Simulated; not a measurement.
# Be2CdTe3: a trial structure relaxed, part 3 of 3

Where does this trial cell of Be2CdTe3 go when cell and atoms are let free?

DFT PBE, scalar-relativistic, plane waves, PAW.

## Step 5: Full relaxation

The end of the coarse run is made exact in the group found at a tolerance of 0.06 Å and reduced to its primitive cell.

input.yaml reads:

```yaml
crystal:
  lattice:
    - [7.2902110614, 0.0, 0.0]
    - [-3.6451055307, 6.3135079781, 0.0]
    - [0.0, 0.0, 3.3035451858]
  atoms:
    - { symbol: Be, position: [0.3333333333, 0.6666666667, 0.0] }
    - { symbol: Be, position: [0.6666666667, 0.3333333333, 0.0] }
    - { symbol: Cd, position: [0.0, 0.0, 0.0] }
    - { symbol: Te, position: [0.5, 0.0, 0.5] }
    - { symbol: Te, position: [0.5, 0.5, 0.5] }
    - { symbol: Te, position: [0.0, 0.5, 0.5] }
basis:
  ecutwfc: 420
kpoints:
  mp_grid: { grid: [6, 6, 12] }
hamiltonian:
  xc: pbe
scf:
  occupations: { method: gaussian, width: 0.1 }
output:
  forces: true
  stress: true
  eigenvalues: true
relax:
  adjacent_minimum: "off"
  f_tol: 0.01
  max_steps: 80
  cell: { stress_tol: 0.05 }
```

The run is started by

```console
dft run input.yaml --threads 1 --pin off --max-ram 2560MiB --backend cpu --events-out ev --progress --plain --runs-dir out
```

Standard output:

```text
Warning: RAYON_NUM_THREADS=1 ignored (pool sized by the plan → 1); use --threads N
Engine: dft, aarch64-unknown-linux-gnu
Pseudopotentials: kind: paw
Pseudopotential: Be, paw, valence charge 2, recommended cutoff 420 eV (normal), Be.paw
Pseudopotential: Cd, paw, valence charge 20, recommended cutoff 420 eV (normal), Cd.paw
Pseudopotential: Te, paw, valence charge 16, recommended cutoff 420 eV (normal), Te.paw
Functional definition: PBE
  parameter kappa = 0.804
  parameter beta = 0.06672455060314922
  exchange = pbe_x(kappa = kappa, mu = beta*pi^2/3)
  correlation = pbe_c(beta = beta)
Crystal: 6 atoms, lattice volume = 152.052 Å³
Basis set: ecut = 420 eV, 2975 PW (Γ), exchange–correlation on 100×100×48 points (8 copies of the dense FFT grid, shifted against one another)
Bands: 44, of which v1, the nominal top of the filled ones, is band 36 counted from 1 (35 counted from 0)
Symmetry: 24 space group operations
Space group: P6/mmm (ITA 191), of the structure as read, at distance tolerance 5.3e-5 Å
k-points: 49 of 432
Non-local potential: Be, projectors of the file, l = 0: 2, l = 1: 2, l = 2: 1
Non-local potential: Cd, projectors of the file, l = 0: 3, l = 1: 2, l = 2: 2, l = 3: 1
Non-local potential: Te, projectors of the file, l = 0: 2, l = 1: 2, l = 2: 2, l = 3: 2
PAW form: soft (Blöchl's): semilocal exchange-correlation on the pseudo side does not see the compensation charge
PAW one-centre angular grid: Be, 110 points (default); XC on 64 Gauss nodes
PAW one-centre angular grid: Cd, 590 points (default); XC on 64 Gauss nodes
PAW one-centre angular grid: Te, 590 points (default); XC on 64 Gauss nodes
Initial density: superposition of atomic densities (neutral atoms: chi_scale 0, normalization atom), corrected by the library's trained network
Initial wavefunctions: pseudopotential atomic-orbital guess
Functional: x = pbe(κ = 0.804, μ = 0.2195149727645171), c = pbe(β = 0.06672455060314922)
SCF iter   1: F=—  HF=-29377.593196 eV  |F-HF|=—  |Δ(HF+E_count)|=         —  Δρ=1.83e-3  dr2=1.54e-2  ethr=1.77e-3  ⟨swp⟩=9.8  Hψ=9965  notcnv=0  defer=8
preconditioner: auto → Kerker (q_TF=auto, 2.409 Å⁻¹)  [metal: Δε(μ)=0.041 eV  Ē_g=8.875 eV  σ=0.100 eV  W_gap=0.22  n_scr=32 (ndim 8)  ℏωp=17.6 eV  f_vac=0.000  D(μ)=4.11/eV (n_scr^D=32)]
SCF iter   2: F=—  HF=-29377.593950 eV  |F-HF|=—  |Δ(HF+E_count)|=   7.54e-4  Δρ=1.18e-3  dr2=5.12e-3  ethr=2.14e-5  ⟨swp⟩=2.0  Hψ=3017  notcnv=0  defer=10
SCF iter   3: F=—  HF=-29377.593713 eV  |F-HF|=—  |Δ(HF+E_count)|=   2.37e-4  Δρ=3.22e-4  dr2=4.42e-4  ethr=7.11e-6  ⟨swp⟩=2.0  Hψ=2513  notcnv=0  defer=10
SCF iter   4: F=—  HF=-29377.593699 eV  |F-HF|=—  |Δ(HF+E_count)|=   1.46e-5  Δρ=1.99e-4  dr2=1.61e-4  ethr=6.14e-7  ⟨swp⟩=1.0  Hψ=2041  notcnv=0  defer=10
SCF iter   5: F=—  HF=-29377.593687 eV  |F-HF|=—  |Δ(HF+E_count)|=   1.15e-5  Δρ=4.96e-5  dr2=9.45e-6  ethr=2.24e-7  ⟨swp⟩=2.0  Hψ=2482  notcnv=0  defer=10
SCF iter   6: F=—  HF=-29377.593661 eV  |F-HF|=—  |Δ(HF+E_count)|=   2.65e-5  Δρ=2.12e-5  dr2=9.06e-7  ethr=1.31e-8  ⟨swp⟩=2.0  Hψ=2874  notcnv=0  defer=10
SCF iter   7: F=—  HF=-29377.593661 eV  |F-HF|=—  |Δ(HF+E_count)|=   9.54e-8  Δρ=8.40e-6  dr2=1.37e-7  ethr=1.26e-9  ⟨swp⟩=2.0  Hψ=3712  notcnv=0  defer=10
SCF iter   8: F=-29377.593661 eV  HF=-29377.593661 eV  |F-HF|=2.98e-10  |Δ(HF+E_count)|=   6.13e-9  Δρ=2.98e-6  dr2=1.35e-8  ethr=1.39e-10  ⟨swp⟩=9.4  Hψ=8681  notcnv=0
SCF 1 converged in 8 iterations: F = -29377.593661 eV  dr2 = 1.35e-8
relax step   1: F+E_penalty+E_count = -29377.59366090 eV  Δ(F+E_penalty+E_count) = +0.000e0 eV  max|allowed force component| = 2.265e-18 eV/Å  Δτ_max = 0.0000 Å  P = -0.253 GPa  Ω = 152.052 Å³  (8 SCF iters, dr2 threshold 1.00e-7 eV, accepted)
Crystal: 6 atoms, lattice volume = 150.703 Å³
Basis set: ecut = 420 eV, 2987 PW (Γ), exchange–correlation on 100×100×48 points (8 copies of the dense FFT grid, shifted against one another)
Initial density: handed on by an earlier stage of this run
Initial wavefunctions: those handed on with the density
iter 1 solved again at ethr=7.01e-6 eV; its pass at ethr=3.10e-3 eV (dr2=5.04e-3 eV) is discarded
SCF iter   1: F=—  HF=-29377.605531 eV  |F-HF|=—  |Δ(HF+E_count)|=         —  Δρ=1.42e-3  dr2=4.82e-3  ethr=7.01e-6  ⟨swp⟩=2.0  Hψ=11252  notcnv=0
preconditioner: auto → Kerker (q_TF=auto, 2.412 Å⁻¹)  [metal: Δε(μ)=0.052 eV  Ē_g=8.944 eV  σ=0.100 eV  W_gap=0.27  n_scr=32 (ndim 8)  ℏωp=17.6 eV  f_vac=0.000  D(μ)=3.00/eV (n_scr^D=12)]
SCF iter   2: F=—  HF=-29377.605074 eV  |F-HF|=—  |Δ(HF+E_count)|=   4.57e-4  Δρ=8.92e-4  dr2=1.91e-3  ethr=6.69e-6  ⟨swp⟩=1.0  Hψ=2156  notcnv=0
SCF iter   3: F=—  HF=-29377.604857 eV  |F-HF|=—  |Δ(HF+E_count)|=   2.16e-4  Δρ=1.51e-4  dr2=5.47e-5  ethr=2.65e-6  ⟨swp⟩=2.0  Hψ=2442  notcnv=0
SCF iter   4: F=—  HF=-29377.604874 eV  |F-HF|=—  |Δ(HF+E_count)|=   1.61e-5  Δρ=6.66e-5  dr2=1.08e-5  ethr=7.59e-8  ⟨swp⟩=2.0  Hψ=3140  notcnv=0
SCF iter   5: F=—  HF=-29377.604876 eV  |F-HF|=—  |Δ(HF+E_count)|=   2.80e-6  Δρ=2.65e-5  dr2=1.17e-6  ethr=1.50e-8  ⟨swp⟩=2.0  Hψ=2858  notcnv=0
SCF iter   6: F=-29377.604876 eV  HF=-29377.604876 eV  |F-HF|=2.01e-8  |Δ(HF+E_count)|=   1.10e-7  Δρ=9.01e-6  dr2=1.38e-7  ethr=8.33e-10  ⟨swp⟩=6.1  Hψ=8250  notcnv=0
SCF 2 converged in 6 iterations: F = -29377.604876 eV  dr2 = 1.38e-7
relax step   2: F+E_penalty+E_count = -29377.60487646 eV  Δ(F+E_penalty+E_count) = -1.122e-2 eV  max|allowed force component| = 2.626e-18 eV/Å  Δτ_max = 0.0000 Å  P = +0.685 GPa  Ω = 150.703 Å³  energy of the carried Pulay correction = +2.921e-4 eV  (6 SCF iters, dr2 threshold 6.00e-7 eV, accepted)
Crystal: 6 atoms, lattice volume = 153.043 Å³
Basis set: ecut = 420 eV, 3023 PW (Γ), exchange–correlation on 100×100×48 points (8 copies of the dense FFT grid, shifted against one another)
iter 1 solved again at ethr=2.01e-6 eV; its pass at ethr=3.10e-3 eV (dr2=1.45e-3 eV) is discarded
SCF iter   1: F=—  HF=-29377.609912 eV  |F-HF|=—  |Δ(HF+E_count)|=         —  Δρ=6.34e-4  dr2=1.47e-3  ethr=2.01e-6  ⟨swp⟩=1.6  Hψ=10064  notcnv=0
preconditioner: auto → Kerker (q_TF=auto, 2.406 Å⁻¹)  [metal: Δε(μ)=0.040 eV  Ē_g=8.895 eV  σ=0.100 eV  W_gap=0.22  n_scr=32 (ndim 8)  ℏωp=17.5 eV  f_vac=0.000  D(μ)=3.23/eV (n_scr^D=14)]
SCF iter   2: F=—  HF=-29377.609579 eV  |F-HF|=—  |Δ(HF+E_count)|=   3.33e-4  Δρ=3.64e-4  dr2=4.94e-4  ethr=2.01e-6  ⟨swp⟩=1.8  Hψ=2256  notcnv=0
SCF iter   3: F=—  HF=-29377.609452 eV  |F-HF|=—  |Δ(HF+E_count)|=   1.28e-4  Δρ=8.23e-5  dr2=1.88e-5  ethr=6.86e-7  ⟨swp⟩=2.0  Hψ=2718  notcnv=0
SCF iter   4: F=—  HF=-29377.609449 eV  |F-HF|=—  |Δ(HF+E_count)|=   2.89e-6  Δρ=4.15e-5  dr2=4.40e-6  ethr=2.61e-8  ⟨swp⟩=2.0  Hψ=2741  notcnv=0
SCF iter   5: F=-29377.609449 eV  HF=-29377.609449 eV  |F-HF|=2.07e-8  |Δ(HF+E_count)|=   3.60e-8  Δρ=1.13e-5  dr2=3.10e-7  ethr=8.33e-10  ⟨swp⟩=4.5  Hψ=9133  notcnv=0
SCF 3 converged in 5 iterations: F = -29377.609449 eV  dr2 = 3.10e-7
relax step   3: F+E_penalty+E_count = -29377.60944887 eV  Δ(F+E_penalty+E_count) = -4.572e-3 eV  max|allowed force component| = 2.458e-18 eV/Å  Δτ_max = 0.0000 Å  P = -0.035 GPa  Ω = 153.043 Å³  energy of the carried Pulay correction = -1.573e-4 eV  (5 SCF iters, dr2 threshold 6.00e-7 eV, accepted)
[... 9 lines left out ...]
relax step   4: F+E_penalty+E_count = -29377.60957021 eV  Δ(F+E_penalty+E_count) = -1.213e-4 eV  max|allowed force component| = 2.120e-18 eV/Å  Δτ_max = 0.0000 Å  P = -0.006 GPa  Ω = 152.868 Å³  energy of the carried Pulay correction = -1.255e-4 eV  (5 SCF iters, dr2 threshold 8.02e-9 eV, accepted)
[... 14 lines left out ...]
relax step   5: F+E_penalty+E_count = -29377.60996560 eV  Δ(F+E_penalty+E_count) = -3.954e-4 eV  max|allowed force component| = 3.349e-18 eV/Å  Δτ_max = 0.0000 Å  P = +0.061 GPa  Ω = 152.156 Å³  energy of the carried Pulay correction = +1.726e-6 eV  (9 SCF iters, accepted)
[... 10 lines left out ...]
relax step   6: F+E_penalty+E_count = -29377.60989733 eV  Δ(F+E_penalty+E_count) = +6.827e-5 eV  max|allowed force component| = 3.662e-18 eV/Å  Δτ_max = 0.0000 Å  P = +0.014 GPa  Ω = 152.517 Å³  energy of the carried Pulay correction = -6.364e-5 eV  (6 SCF iters, dr2 threshold 1.12e-8 eV, rejected (line search))
[... 12 lines left out ...]
relax step   7: F+E_penalty+E_count = -29377.60997422 eV  Δ(F+E_penalty+E_count) = -8.622e-6 eV  max|allowed force component| = 2.289e-18 eV/Å  Δτ_max = 0.0000 Å  P = +0.007 GPa  Ω = 152.419 Å³  energy of the carried Pulay correction = -4.721e-5 eV  (8 SCF iters, accepted)
Initial wavefunctions: pseudopotential atomic-orbital guess (no wavefunctions were taken with the density)
iter 1 solved again at ethr=1.83e-6 eV; its pass at ethr=3.10e-3 eV (dr2=1.32e-3 eV) is discarded
SCF iter   1: F=—  HF=-29377.609543 eV  |F-HF|=—  |Δ(HF+E_count)|=         —  Δρ=1.54e-4  dr2=8.52e-7  ethr=1.83e-6  ⟨swp⟩=3.0  Hψ=13884  notcnv=0
eigensolver tolerance schedule: the retry pair's looser diagonalisation over-reported the residual by 1543.55 of it (diagonalisation noise at 10.25 of the residual, at the tolerance the schedule requests for it); recorded, not acted on — ethr = c·dr2/N_el stays at c = 1.0e-1
preconditioner: auto → Kerker (q_TF=auto, 2.408 Å⁻¹)  [metal: Δε(μ)=0.019 eV  Ē_g=8.906 eV  σ=0.100 eV  W_gap=0.11  n_scr=32 (ndim 8)  ℏωp=17.5 eV  f_vac=0.000  D(μ)=3.57/eV (n_scr^D=20)]
SCF iter   2: F=—  HF=-29377.609899 eV  |F-HF|=—  |Δ(HF+E_count)|=   3.56e-4  Δρ=7.82e-5  dr2=2.20e-7  ethr=1.18e-9  ⟨swp⟩=2.7  Hψ=3941  notcnv=0
SCF iter   3: F=—  HF=-29377.610020 eV  |F-HF|=—  |Δ(HF+E_count)|=   1.21e-4  Δρ=2.60e-6  dr2=5.48e-9  ethr=3.05e-10  ⟨swp⟩=2.2  Hψ=3170  notcnv=0
SCF iter   4: F=—  HF=-29377.610020 eV  |F-HF|=—  |Δ(HF+E_count)|=   6.15e-8  Δρ=6.31e-7  dr2=5.68e-10  ethr=7.61e-12  ⟨swp⟩=2.0  Hψ=3710  notcnv=0
SCF iter   5: F=-29377.610020 eV  HF=-29377.610020 eV  |F-HF|=1.09e-11  |Δ(HF+E_count)|=  9.46e-11  Δρ=1.11e-7  dr2=1.90e-11  ethr=1.00e-12  ⟨swp⟩=7.2  Hψ=9280  notcnv=0
SCF 8 converged in 5 iterations: F = -29377.610020 eV  dr2 = 1.90e-11
relax step   8: F+E_penalty+E_count = -29377.61002028 eV  Δ(F+E_penalty+E_count) = -4.606e-5 eV  max|allowed force component| = 2.217e-18 eV/Å  Δτ_max = 0.0000 Å  P = +0.007 GPa  Ω = 152.419 Å³  stress off target by 1.33e-2 GPa  SCF on the basis re-selected at this cell (its energy is not comparable with the rows above)  (5 SCF iters)
basis re-selected at this cell: Δ(F+E_penalty+E_count) = -4.606e-5 eV, ΔP = -0.000 GPa vs the last step (what re-selecting the basis moved, of the pressure what is left beyond the Pulay correction that the steps carried, after the strain that the cell walked since its last selection, with what the two solves' SCF thresholds leave and, on support functions, any second-order correction that the steps lacked; it is no measure of the basis error at this ecutwfc). This SCF's stress stands 1.33e-2 GPa from its target on what of the cell is left free (relax.cell.stress_tol is 5.00e-2 GPa) and its largest allowed force component is 2.22e-18 eV/Å (relax.f_tol is 1.00e-2 eV/Å): within both
SCF converged after 5 iterations
Free energy (F): -29377.610020 eV
Harris-Foulkes:  -29377.610020 eV  (|F-HF|=1.09e-11)
Internal energy: -29377.592186 eV  (E = F + TS)
E sigma→0 (E₀):  -29377.601103 eV
Entropy (-TS):   -0.017835 eV (-2.972 meV/atom)
Fermi energy:    8.278729 eV
--- Per-component energies (eV) ---
  E_band       = -1285.320994
  E_kinetic    = 1080.530652
  E_local      = -7603.832063  (includes V_loc(G=0)·N_el)
  E_nonlocal   = -888.830626
  E_hartree    = 4190.539648
  E_xc         = -585.178981
  E_vxc        = -570.434879  (∫ρ·V_xc dr)
  E_paw        = -18189.472514  (= ΣΔE_a)
  E_vpaw       = -1683.832934  (= ΣTr[D̂ρ^β])
  E_aug_tail   = -0.000578  (compensation charges beyond the density's cutoff)
  E_ewald      = -7381.347723
  E_smearing   = -0.017835  (= −TS)
  E_closure    = 0.000000  (closes the sum)
  Σ components = -29377.610020   (vs F -29377.610020, Δ=0.00e0)
--- Forces (eV/Å), atoms counted from 1 ---
  atom   1  Be    -0.00000000     0.00000000     0.00000000
  atom   2  Be     0.00000000    -0.00000000     0.00000000
  atom   3  Cd     0.00000000     0.00000000     0.00000000
  atom   4  Te     0.00000000    -0.00000000     0.00000000
  atom   5  Te     0.00000000    -0.00000000     0.00000000
  atom   6  Te     0.00000000     0.00000000     0.00000000
  max |Σ_I F_I| component: 5.78e-19 eV/Å
--- Stress (GPa, compression-positive) ---
        0.003261      -0.000000       0.000000
       -0.000000       0.003261       0.000000
        0.000000       0.000000       0.013267
  P = ⅓ Tr σ = 0.0066 GPa (0.066 kbar)
--- Band table (eV; the first three rows and the last of 49) ---
  k-point 0: bands = ["-93.6972", "-54.7635", "-54.7635", "-54.7392", "-28.5911", "-28.5840", "-28.5840", "-28.5578", "-28.5542", "-28.5542", "-28.4733", "-28.4733", "-28.4722", "-28.4475", "-28.4475", "-28.4386", "-28.4364", "-28.4337", "-28.4337", "-4.6392", "-3.2677", "-3.2677", "0.0874", "0.4398", "0.4398", "0.6013", "0.6013", "1.0892", "3.7951", "3.7951", "5.2837", "6.9655", "6.9655", "7.8152", "8.6106", "9.2762", "10.6506", "10.6506", "11.5335", "11.5335", "12.5306", "13.0025", "13.0025", "13.9598"]
  k-point 1: bands = ["-93.6971", "-54.7634", "-54.7634", "-54.7400", "-28.5880", "-28.5808", "-28.5808", "-28.5589", "-28.5552", "-28.5552", "-28.4743", "-28.4743", "-28.4731", "-28.4474", "-28.4474", "-28.4381", "-28.4363", "-28.4333", "-28.4333", "-4.5565", "-3.1824", "-3.1824", "0.1311", "0.4423", "0.4423", "0.5794", "0.5794", "1.1678", "3.8935", "3.8935", "5.3731", "7.0595", "7.0595", "7.7623", "7.8906", "9.4350", "9.6410", "9.6410", "11.7899", "11.8261", "11.8261", "13.0627", "13.0627", "14.8167"]
  k-point 2: bands = ["-93.6971", "-54.7633", "-54.7633", "-54.7420", "-28.5796", "-28.5722", "-28.5722", "-28.5617", "-28.5580", "-28.5580", "-28.4768", "-28.4768", "-28.4755", "-28.4471", "-28.4471", "-28.4367", "-28.4361", "-28.4321", "-28.4321", "-4.3132", "-2.9313", "-2.9313", "0.2502", "0.4487", "0.4487", "0.5210", "0.5210", "1.3984", "4.1832", "4.1832", "5.6105", "6.2671", "7.3348", "7.3348", "7.9582", "7.9582", "8.1077", "9.6329", "10.4347", "12.1723", "12.1723", "13.0958", "13.0958", "14.4058"]
  k-point 48: bands = ["-93.6967", "-54.7627", "-54.7627", "-54.7502", "-28.5714", "-28.5714", "-28.5694", "-28.5427", "-28.5427", "-28.5383", "-28.4871", "-28.4864", "-28.4864", "-28.4462", "-28.4407", "-28.4407", "-28.4273", "-28.4273", "-28.4255", "-2.2081", "-2.2081", "-1.3548", "0.3200", "0.3200", "0.4638", "0.4638", "0.7263", "2.4016", "2.4016", "3.2641", "4.8590", "4.8590", "6.5170", "7.9610", "7.9610", "8.0082", "8.2325", "8.2325", "8.3498", "10.1114", "10.6694", "12.2518", "12.2518", "13.0109"]
--- Relaxed structure (7 steps of the walk, 6 accepted, 1 SCFs on fresh bases) ---
  F+E_penalty+E_count = -29377.61002028 eV   max|allowed force component| = 2.217e-18 eV/Å   (the final SCF, on the basis selected at the relaxed cell)
  cell:  # Å, volume = 152.4195 Å³
    - [7.361676303471417, 3.0690008933582543e-34, 0.0]
    - [-3.6808381517357085, 6.375398693244167, 0.0]
    - [0.0, 0.0, 3.2475546155414095]
  atoms:
    - { symbol: Be, position: [0.33333333333333337, 0.6666666666666669, 0.0] }
    - { symbol: Be, position: [0.6666666666666667, 0.33333333333333337, 0.0] }
    - { symbol: Cd, position: [1.7270809894925383e-34, 2.085561400895915e-34, 0.0] }
    - { symbol: Te, position: [0.5, -3.866073698969065e-35, 0.5] }
    - { symbol: Te, position: [0.5, 0.5, 0.5] }
    - { symbol: Te, position: [0.0, 0.5, 0.5] }
```

It took 2.9 min on 1 thread of Arm Neoverse V2, shared host; peak memory 0.55 GiB.

The steps of the relaxation:

```
step  E - E(step 1) (eV/cell)  largest force component (eV/Å)  pressure (GPa)  volume (Å³)
   1                   0.0000                          0.0000           -0.25       152.05
   2                  -0.0112                          0.0000            0.68       150.70
   3                  -0.0158                          0.0000           -0.04       153.04
   4                  -0.0159                          0.0000           -0.01       152.87
   5                  -0.0163                          0.0000            0.06       152.16
   6                  -0.0162                          0.0000            0.01       152.52
   7                  -0.0163                          0.0000            0.01       152.42
   8                  -0.0164                          0.0000            0.01       152.42
```

Step 1 is the start. Step 8 repeats the geometry before it on a plane-wave basis chosen anew for that cell, so its energy need not be comparable with the rows above. Step 6 was tried and not accepted.

|  | before | after | change |
| --- | --- | --- | --- |
| a (Å) | 7.290 | 7.362 | +1.0 % |
| b (Å) | 7.290 | 7.362 | +1.0 % |
| c (Å) | 3.304 | 3.248 | -1.7 % |
| volume (Å³/atom) | 25.34 | 25.40 | +0.2 % |
| shortest distance (Å) | 2.675 | 2.674 | 0.0 % |
| space group (0.01 Å) | P6/mmm | P6/mmm | same |

Forces and stress were held to the start's 24 operations: a distortion of lower symmetry was not tested.

## Step 6: Outcome

What follows sums up all 3 parts. Changes of volume or cell count from the first structure of part 1.

| quantity | value |
| --- | --- |
| symmetry at the end (tolerance 0.05 Å) | space group P6/mmm (No. 191) |
| conventional cell | a = 7.362 Å, b = 7.362 Å, c = 3.248 Å, α = 90.00°, β = 90.00°, γ = 120.00° |
| volume | 25.40 Å³/atom |
| energy over the elements | +0.38 eV/atom |
| gap on the mesh | none (metal) |

The space group P6/mmm (No. 191) is kept, and the volume per atom grows by 16.0 % from the first guess. With a positive formation energy it can't be a ground state. No finished test with a distortion of lower symmetry is shown, so the end may be a saddle point. Spin-orbit coupling is left out for Te.
